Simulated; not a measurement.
# Monolayer HfO2 (1H type, a generated structure) with one Hf vacancy in a 2 × 2 cell: relaxation and tunnelling images, part 2 of 3

Aim: relax monolayer HfO2 (1H type, a generated structure) with one Hf vacancy in a 2 × 2 cell, then simulate its STM images at several biases.

DFT PBE+D3(BJ), scalar-relativistic, plane waves, PAW. Earlier steps stand in the parts before.

## Step 4: Relaxing the atoms

input.yaml

```yaml
crystal:
  lattice:
    - [6.2158053089, 0.0, 0.0]
    - [-3.1079026544, 5.3830453025, 0.0]
    - [0.0, 0.0, 19.3313813716]
  atoms:
    - { symbol: Hf, position: [0.0, 0.0, 0.5000002241] }
    - { symbol: Hf, position: [0.0, 0.5, 0.5000002241] }
    - { symbol: Hf, position: [0.5, 0.0, 0.5000002241] }
    - { symbol: O, position: [0.1666666667, 0.3333333333, 0.560300434], spin: 0.5 }
    - { symbol: O, position: [0.1666666667, 0.8333333333, 0.560300434] }
    - { symbol: O, position: [0.6666666667, 0.3333333333, 0.560300434], spin: 0.5 }
    - { symbol: O, position: [0.6666666667, 0.8333333333, 0.560300434], spin: 0.5 }
    - { symbol: O, position: [0.1666666667, 0.3333333333, 0.439699566] }
    - { symbol: O, position: [0.1666666667, 0.8333333333, 0.439699566] }
    - { symbol: O, position: [0.6666666667, 0.3333333333, 0.439699566] }
    - { symbol: O, position: [0.6666666667, 0.8333333333, 0.439699566] }
basis:
  ecutwfc: 420.0
  fft_grid_basis: typed
kpoints:
  mp_grid: { grid: [6, 6, 1] }
hamiltonian:
  xc: pbe
  dispersion: d3bj
  pseudopotentials: { kind: paw }
scf:
  occupations: { method: gaussian, width: 0.05 }
output:
  forces: true
  eigenvalues: true
  populations: true
efield:
  axis: 3
  dipole_correction: true
  ramp_width: 0.04
magnetization:
  spin_polarized: true
relax:
  adjacent_minimum: "off"
  f_tol: 0.04
  max_steps: 40
```

On the command line:

```console
$ dft run input.yaml --threads 2 --pin off --max-ram 4423MiB --backend cpu --events-out ev --progress --plain --runs-dir out
```

The program printed:

```text
Warning: RAYON_NUM_THREADS=2 ignored (pool sized by the plan → 2); use --threads N
Engine: dft, x86_64-unknown-linux-gnu
Pseudopotentials: kind: paw
Pseudopotential: Hf, paw, valence charge 26, recommended cutoff 420 eV (normal), Hf.paw
Pseudopotential: O, paw, valence charge 6, recommended cutoff 420 eV (normal), O.paw
Functional definition: PBE
  parameter kappa = 0.804
  parameter beta = 0.06672455060314922
  exchange = pbe_x(kappa = kappa, mu = beta*pi^2/3)
  correlation = pbe_c(beta = beta)
Crystal: 11 atoms, lattice volume = 646.827 Å³
Basis set: ecut = 420 eV, 12683 PW (Γ), exchange–correlation on 90×90×270 points (8 copies of the dense FFT grid, shifted against one another)
Bands: 77, of which v1, the nominal top of the filled ones, is band 63 counted from 1 (62 counted from 0)
Symmetry: 6 space group operations
k-points: 7 of 36 (time reversal used)
Non-local potential: Hf, projectors of the file, l = 0: 3, l = 1: 2, l = 2: 2, l = 3: 3
Non-local potential: O, projectors of the file, l = 0: 2, l = 1: 2, l = 2: 1
PAW form: soft (Blöchl's): semilocal exchange-correlation on the pseudo side does not see the compensation charge
PAW one-centre angular grid: Hf, 590 points (default); XC on 64 Gauss nodes
PAW one-centre angular grid: O, 110 points (default); XC on 64 Gauss nodes
Initial density: superposition of atomic densities (neutral atoms: chi_scale 0, normalization atom)
Starting moments: Σ|m| = 1.5 μB on 3 of 11 sites
Initial wavefunctions: pseudopotential atomic-orbital guess
Functional: x = pbe(κ = 0.804, μ = 0.2195149727645171), c = pbe(β = 0.06672455060314922)
SCF iter   1: F=—  HF=-51710.938491 eV  |F-HF|=—  |Δ(HF+E_count)|=         —  Δρ=4.17e-2 (↑4.17e-2 ↓3.89e-2)  dr2=4.54e1  dr2_m=1.66e0  M=3.552 μB ∫|m|=3.567 μB  β_m=0.30  ethr=3.10e-3  p=-0.000 e·Å  D=-4.57e-13 V/Å  ΔV_dip=0.00 eV  dr2_dipole=1.41e0  V_vac-E_F(+/−)=9.87/9.87 eV  ⟨swp⟩=6.0  Hψ=3870  notcnv=0  defer=39
Mixer restart at iter 1: flushing history
efield: sawtooth ramp at fractional position 0.9800 (placed from the atoms, in the widest stretch of the axis that holds none; the zero of the levels goes with the place), width 0.0400; the density the first Hamiltonian is built on has a dipole p = -0.000 e·Å; the dipole correction subtracts the counter field D = -4.57e-13 V/Å, which shifts the + side's vacuum level by +0.00 eV against the − side's; the planar-averaged density in the ramp window peaks in size at 2.4e-6 e/Å³
preconditioner: auto → LDOS  [metal: Δε(μ)=0.005 eV  Ē_g=16.320 eV  σ=0.050 eV  W_gap=0.05  n_scr=96 (ndim 8)  ℏωp=16.0 eV  f_vac=0.728  D(μ)=15.45/eV (n_scr^D=96)]
spin=Collinear: LDOS preconditioning applied to the charge; magnetization (m = ρ↑ − ρ↓) channel mixes plain (no charge-response kernel on spin).
SCF iter   2: F=—  HF=-51706.582530 eV  |F-HF|=—  |Δ(HF+E_count)|=    4.36e0  Δρ=2.63e-2 (↑2.63e-2 ↓2.44e-2)  dr2=2.13e1  dr2_m=8.79e-1  M=3.452 μB ∫|m|=3.552 μB  β_m=0.37  ethr=3.10e-3  p=-0.061 e·Å  D=-1.70e-2 V/Å  ΔV_dip=0.33 eV  dr2_dipole=1.61e0  V_vac-E_F(+/−)=9.33/9.00 eV  ⟨swp⟩=3.0  Hψ=2119  notcnv=0  defer=113
density mixer auto → msr1: a metal under ldos (density of states about μ 1.11 of a free-electron gas's, 96 screened modes)
SCF iter   3: F=—  HF=-51705.959390 eV  |F-HF|=—  |Δ(HF+E_count)|=   6.23e-1  Δρ=2.05e-2 (↑1.52e-2 ↓2.05e-2)  dr2=9.91e0  dr2_m=6.23e-1  M=3.837 μB ∫|m|=4.082 μB  β_m=0.54  ethr=3.10e-3  p=-0.035 e·Å  D=-9.68e-3 V/Å  ΔV_dip=0.19 eV  dr2_dipole=7.82e-1  V_vac-E_F(+/−)=8.46/8.28 eV  ⟨swp⟩=2.3  Hψ=1970  notcnv=0  defer=113
SCF iter   4: F=—  HF=-51705.855733 eV  |F-HF|=—  |Δ(HF+E_count)|=   1.04e-1  Δρ=1.16e-2 (↑1.14e-2 ↓1.16e-2)  dr2=3.93e0  dr2_m=1.63e-1  M=4.000 μB ∫|m|=4.420 μB  β_m=0.59  ethr=3.10e-3  p=0.028 e·Å  D=7.77e-3 V/Å  ΔV_dip=-0.15 eV  dr2_dipole=2.30e-1  V_vac-E_F(+/−)=8.18/8.33 eV  ⟨swp⟩=2.2  Hψ=1250  notcnv=0  defer=113
SCF iter   5: F=—  HF=-51705.754210 eV  |F-HF|=—  |Δ(HF+E_count)|=   1.02e-1  Δρ=6.02e-3 (↑6.02e-3 ↓5.74e-3)  dr2=3.55e-1  dr2_m=1.28e-1  M=3.993 μB ∫|m|=4.647 μB  β_m=0.60  ethr=3.10e-3  p=0.070 e·Å  D=1.95e-2 V/Å  ΔV_dip=-0.38 eV  dr2_dipole=4.82e-3  V_vac-E_F(+/−)=7.88/8.26 eV  ⟨swp⟩=2.1  Hψ=1639  notcnv=0  defer=117
SCF iter   6: F=—  HF=-51705.854407 eV  |F-HF|=—  |Δ(HF+E_count)|=   1.00e-1  Δρ=9.30e-3 (↑3.01e-3 ↓9.30e-3)  dr2=5.88e-1  dr2_m=1.85e-1  M=3.996 μB ∫|m|=4.615 μB  β_m=0.60  ethr=2.81e-4  p=0.038 e·Å  D=1.07e-2 V/Å  ΔV_dip=-0.21 eV  dr2_dipole=9.84e-3  V_vac-E_F(+/−)=8.04/8.25 eV  ⟨swp⟩=3.3  Hψ=1958  notcnv=0  defer=117
SCF iter   7: F=—  HF=-51705.854181 eV  |F-HF|=—  |Δ(HF+E_count)|=         —  Δρ=2.61e-3 (↑2.21e-3 ↓2.61e-3)  dr2=9.54e-2  dr2_m=1.39e-2  M=4.000 μB ∫|m|=4.593 μB  β_m=0.60  ethr=2.81e-4  p=0.006 e·Å  D=1.64e-3 V/Å  ΔV_dip=-0.03 eV  dr2_dipole=1.73e-4  V_vac-E_F(+/−)=8.23/8.26 eV  ⟨swp⟩=2.7  Hψ=1741  notcnv=0  defer=117
SCF iter   8: F=—  HF=-51705.872953 eV  |F-HF|=—  |Δ(HF+E_count)|=         —  Δρ=2.81e-3 (↑1.84e-3 ↓2.81e-3)  dr2=1.43e-2  dr2_m=2.87e-2  M=4.000 μB ∫|m|=4.634 μB  β_m=0.60  ethr=7.57e-5  p=-0.004 e·Å  D=-1.19e-3 V/Å  ΔV_dip=0.02 eV  dr2_dipole=3.52e-4  V_vac-E_F(+/−)=8.23/8.20 eV  ⟨swp⟩=1.6  Hψ=1286  notcnv=0  defer=113
SCF iter   9: F=—  HF=-51705.880975 eV  |F-HF|=—  |Δ(HF+E_count)|=   8.02e-3  Δρ=1.37e-3 (↑9.03e-4 ↓1.37e-3)  dr2=7.64e-3  dr2_m=6.67e-3  M=4.000 μB ∫|m|=4.657 μB  β_m=0.80  ethr=1.13e-5  p=-0.008 e·Å  D=-2.32e-3 V/Å  ΔV_dip=0.04 eV  dr2_dipole=5.52e-4  V_vac-E_F(+/−)=8.22/8.17 eV  ⟨swp⟩=2.0  Hψ=1859  notcnv=0  defer=113
SCF iter  10: F=—  HF=-51705.884313 eV  |F-HF|=—  |Δ(HF+E_count)|=   3.34e-3  Δρ=2.90e-4 (↑2.61e-4 ↓2.90e-4)  dr2=1.23e-3  dr2_m=1.74e-4  M=4.000 μB ∫|m|=4.675 μB  β_m=0.69  ethr=6.06e-6  p=-0.006 e·Å  D=-1.57e-3 V/Å  ΔV_dip=0.03 eV  dr2_dipole=4.83e-5  V_vac-E_F(+/−)=8.19/8.16 eV  ⟨swp⟩=2.4  Hψ=1891  notcnv=0  defer=113
SCF iter  11: F=—  HF=-51705.883977 eV  |F-HF|=—  |Δ(HF+E_count)|=   3.37e-4  Δρ=1.54e-4 (↑1.18e-4 ↓1.54e-4)  dr2=2.52e-4  dr2_m=7.28e-5  M=4.000 μB ∫|m|=4.675 μB  β_m=0.66  ethr=9.75e-7  p=-0.004 e·Å  D=-1.04e-3 V/Å  ΔV_dip=0.02 eV  dr2_dipole=2.94e-5  V_vac-E_F(+/−)=8.19/8.17 eV  ⟨swp⟩=2.0  Hψ=2026  notcnv=0  defer=113
SCF iter  12: F=—  HF=-51705.883994 eV  |F-HF|=—  |Δ(HF+E_count)|=   1.69e-5  Δρ=7.22e-5 (↑4.49e-5 ↓7.22e-5)  dr2=1.13e-4  dr2_m=1.22e-5  M=4.000 μB ∫|m|=4.674 μB  β_m=0.74  ethr=2.00e-7  p=-0.002 e·Å  D=-6.45e-4 V/Å  ΔV_dip=0.01 eV  dr2_dipole=1.69e-5  V_vac-E_F(+/−)=8.18/8.17 eV  ⟨swp⟩=2.0  Hψ=1911  notcnv=0  defer=113
SCF iter  13: F=—  HF=-51705.884045 eV  |F-HF|=—  |Δ(HF+E_count)|=   5.16e-5  Δρ=2.44e-5 (↑2.44e-5 ↓1.49e-5)  dr2=1.10e-5  dr2_m=9.46e-7  M=4.000 μB ∫|m|=4.674 μB  β_m=0.72  ethr=8.96e-8  p=-0.001 e·Å  D=-1.88e-4 V/Å  ΔV_dip=0.00 eV  dr2_dipole=1.64e-6  V_vac-E_F(+/−)=8.18/8.18 eV  ⟨swp⟩=2.0  Hψ=1371  notcnv=0  defer=113
SCF iter  14: F=-51705.884034 eV  HF=-51705.884050 eV  |F-HF|=1.59e-5  |Δ(HF+E_count)|=   5.03e-6  Δρ=3.54e-5 (↑1.04e-5 ↓3.54e-5)  dr2=2.07e-5  dr2_m=1.43e-6  M=4.000 μB ∫|m|=4.674 μB  ethr=8.74e-9  p=-0.000 e·Å  D=-8.37e-5 V/Å  ΔV_dip=0.00 eV  dr2_dipole=1.86e-6  V_vac-E_F(+/−)=8.18/8.18 eV  ⟨swp⟩=11.9  Hψ=4974  notcnv=0
SCF 1 converged in 14 iterations: F = -51705.884034 eV  dr2 = 2.07e-5
relax step   1: F+E_penalty+E_count = -51705.88403426 eV  Δ(F+E_penalty+E_count) = +0.000e0 eV  max|allowed force component| = 1.701e0 eV/Å  Δτ_max = 0.0000 Å  (14 SCF iters, dr2 threshold 4.00e-5 eV, accepted)
[... 17 lines left out ...]
relax step   2: F+E_penalty+E_count = -51706.86301154 eV  Δ(F+E_penalty+E_count) = -9.790e-1 eV  max|allowed force component| = 1.404e0 eV/Å  Δτ_max = 0.1903 Å  (8 SCF iters, dr2 threshold 1.00e-4 eV, accepted)
[... 12 lines left out ...]
relax step   3: F+E_penalty+E_count = -51706.99840387 eV  Δ(F+E_penalty+E_count) = -1.354e-1 eV  max|allowed force component| = 4.725e-1 eV/Å  Δτ_max = 0.0342 Å  (7 SCF iters, dr2 threshold 1.00e-4 eV, accepted)
[... 11 lines left out ...]
relax step   4: F+E_penalty+E_count = -51707.00028558 eV  Δ(F+E_penalty+E_count) = -1.882e-3 eV  max|allowed force component| = 8.970e-1 eV/Å  Δτ_max = 0.0444 Å  (6 SCF iters, dr2 threshold 2.53e-5 eV, accepted)
[... 10 lines left out ...]
relax step   5: F+E_penalty+E_count = -51707.02431272 eV  Δ(F+E_penalty+E_count) = -2.403e-2 eV  max|allowed force component| = 7.380e-2 eV/Å  Δτ_max = 0.0205 Å  (5 SCF iters, dr2 threshold 9.11e-5 eV, accepted)
[... 12 lines left out ...]
relax step   6: F+E_penalty+E_count = -51707.02501917 eV  Δ(F+E_penalty+E_count) = -7.064e-4 eV  max|allowed force component| = 2.946e-2 eV/Å  Δτ_max = 0.0055 Å  (7 SCF iters, accepted)
SCF converged after 7 iterations
Stability not checked: this state was not tested for a lower state beside it, because the mixer in use, unlike msr1, does not test its closes by its own steps (another_mixer; see scf.mixing.algorithm and scf.lower_state_search)
Magnetization: 4.0000 μB (65.0000 up, 61.0000 down)
Absolute magnetization: 4.5951 μB (∫|ρ↑−ρ↓|, with the PAW one-centre terms)
Spin contamination: 0.0284 ħ² per cell (⟨S²⟩ above its minimum at these occupations)
Per-site moments (μB) at R_I (Å): [(-0.025308238617746025, 0.8385497724176157), (-0.02530823861774637, 0.838549772417616), (-0.025308238617746226, 0.8385497724176165), (0.48685234145475265, 0.8385527067395226), (0.4377458960453187, 0.8814800330878005), (0.48685234145475237, 0.8385527067395225), (0.48685234145475187, 0.8385527067395225), (0.4868250886924851, 0.8385497724176163), (0.4377449657133, 0.8814811255768668), (0.4868250886924854, 0.838549772417616), (0.48682508869248475, 0.8385497724176157)]
Free energy (F): -51707.025019 eV
Harris-Foulkes:  -51707.025019 eV  (|F-HF|=5.54e-9)
Internal energy: -51707.025019 eV  (E = F + TS)
E sigma→0 (E₀):  -51707.025019 eV
Fermi energy:    -4.043229 eV
Dipole field:    D = 0.000013 V/Å  (p = 0.000046 e·Å, saw-weighted, corrected)
Work function:   Φ+ = 7.8251 eV   Φ− = 7.8252 eV
Levels:          The Fermi level and band energies are counted from a zero that moves with the ramp; work functions are not
--- Per-component energies (eV) ---
  E_band       = -2170.913985
  E_kinetic    = 2660.225396
  E_local      = -122550.061361  (includes V_loc(G=0)·N_el)
  E_nonlocal   = -3339.180831
  E_hartree    = 59311.705245
  E_xc         = -1486.562942
  E_vxc        = -1545.989503  (∫ρ·V_xc dr)
  E_paw        = -22048.157575  (= ΣΔE_a)
  E_vpaw       = 3980.656519  (= ΣTr[D̂ρ^β])
  E_aug_tail   = 0.019036  (compensation charges beyond the density's cutoff)
  E_efield     = 0.000000  (sawtooth field / dipole correction)
  E_vefield    = 0.000000  (∫n·V_field dr)
  E_ewald      = 35745.963480
  E_disp       = -0.975468  (pairwise vdW)
  E_smearing   = -0.000000  (= −TS)
  E_closure    = 0.000000  (closes the sum)
  Σ components = -51707.025019   (vs F -51707.025019, Δ=0.00e0)
--- Forces (eV/Å), atoms counted from 1 ---
  atom   1  Hf     0.02550966    -0.01472801     0.00005828
  atom   2  Hf     0.00000000     0.02945601     0.00005828
  atom   3  Hf    -0.02550966    -0.01472801     0.00005828
  atom   4  O      0.00420428     0.00242734    -0.00119654
  atom   5  O      0.00000000    -0.00000000    -0.00307582
  atom   6  O     -0.00420428     0.00242734    -0.00119654
  atom   7  O     -0.00000000    -0.00485469    -0.00119654
  atom   8  O      0.00418718     0.00241747     0.00113187
  atom   9  O      0.00000000    -0.00000000     0.00309915
  atom  10  O     -0.00418718     0.00241747     0.00113187
  atom  11  O     -0.00000000    -0.00483494     0.00113187
  max |Σ_I F_I| component: 4.14e-6 eV/Å
--- Band table (eV; the first three rows and the last of 14) ---
  k-point 0 ↑: bands = ["-64.1338", "-64.0834", "-64.0834", "-33.8230", "-33.3854", "-33.3854", "-33.0700", "-32.8192", "-32.8192", "-32.7438", "-32.7020", "-32.7020", "-22.5220", "-21.2816", "-20.9286", "-20.6570", "-20.6570", "-20.2720", "-20.2720", "-19.9225", "-14.0137", "-14.0137", "-14.0033", "-13.9902", "-13.9902", "-13.9847", "-13.9847", "-13.9813", "-13.9573", "-13.9512", "-13.9512", "-13.9472", "-13.9445", "-13.9445", "-13.9377", "-13.9364", "-13.9259", "-13.9259", "-13.9106", "-13.8956", "-13.8956", "-9.1914", "-8.3707", "-8.3707", "-8.2855", "-7.3563", "-7.3563", "-7.1610", "-7.1610", "-7.0268", "-6.7219", "-6.6046", "-6.5595", "-6.5595", "-6.2955", "-6.2955", "-5.3915", "-5.3672", "-5.3508", "-5.3508", "-4.7828", "-4.7234", "-4.7234", "-4.2955", "-4.2955", "0.1983", "0.5090", "0.5090", "1.6660", "2.7011", "3.0859", "3.0859", "3.3148", "3.6189", "3.8076", "3.8076", "4.0572"]
[... 3 lines left out ...]
--- Relaxed structure (6 steps of the walk, 6 accepted, 0 SCFs on fresh bases) ---
  F+E_penalty+E_count = -51707.02501917 eV   max|allowed force component| = 2.946e-2 eV/Å
  atoms:
    - { symbol: Hf, position: [-0.0038671466833367788, 0.0038671466833367914, 0.4999997504440253] }
    - { symbol: Hf, position: [-0.0038671466833367363, 0.4922657066333266, 0.4999997504440253] }
    - { symbol: Hf, position: [0.5077342933666734, 0.003867146683336791, 0.4999997504440253] }
    - { symbol: O, position: [0.13886888114372054, 0.3194344405718602, 0.5575595662744758] }
    - { symbol: O, position: [0.1666666666666667, 0.8333333333333334, 0.5565624634272461] }
    - { symbol: O, position: [0.6805655594281399, 0.31943444057186027, 0.5575595662744758] }
    - { symbol: O, position: [0.6805655594281399, 0.8611311188562796, 0.5575595662744758] }
    - { symbol: O, position: [0.13887177320080352, 0.31943588660040173, 0.44244116300120817] }
    - { symbol: O, position: [0.1666666666666667, 0.8333333333333334, 0.44343676971362495] }
    - { symbol: O, position: [0.6805641133995983, 0.3194358866004018, 0.44244116300120817] }
    - { symbol: O, position: [0.6805641133995983, 0.8611282267991965, 0.44244116300120817] }
--- Löwdin populations: 11 sites ---
  site symbol       q [e]    m [muB]
     0     Hf     24.6206    -0.1230
     1     Hf     24.6206    -0.1230
     2     Hf     24.6206    -0.1230
     3      O      6.4569     0.5661
     4      O      6.5018     0.4950
     5      O      6.4569     0.5661
     6      O      6.4569     0.5661
     7      O      6.4570     0.5661
     8      O      6.5018     0.4950
     9      O      6.4570     0.5661
    10      O      6.4570     0.5661
  spilling = 0.003119 (of n_electrons = 126.000000)
```

It took 3 min on 2 threads of Intel Xeon Platinum 8259CL at 2.50GHz (Skylake/Cascade Lake), shared host; peak memory 1.4 GiB.

Step by step:

| step | energy from step 1 (eV/cell) | largest force component (eV/Å) |
| --- | --- | --- |
| 1 | 0.0000 | 1.7009 |
| 2 | -0.9790 | 1.4040 |
| 3 | -1.1144 | 0.4725 |
| 4 | -1.1163 | 0.8970 |
| 5 | -1.1403 | 0.0738 |
| 6 | -1.1410 | 0.0295 |

Step 1 is the start.

From the log: gap on the mesh 0.38 eV (a mesh can miss band crossings, so it may be none).

(Part 2 of 3 ends here.)
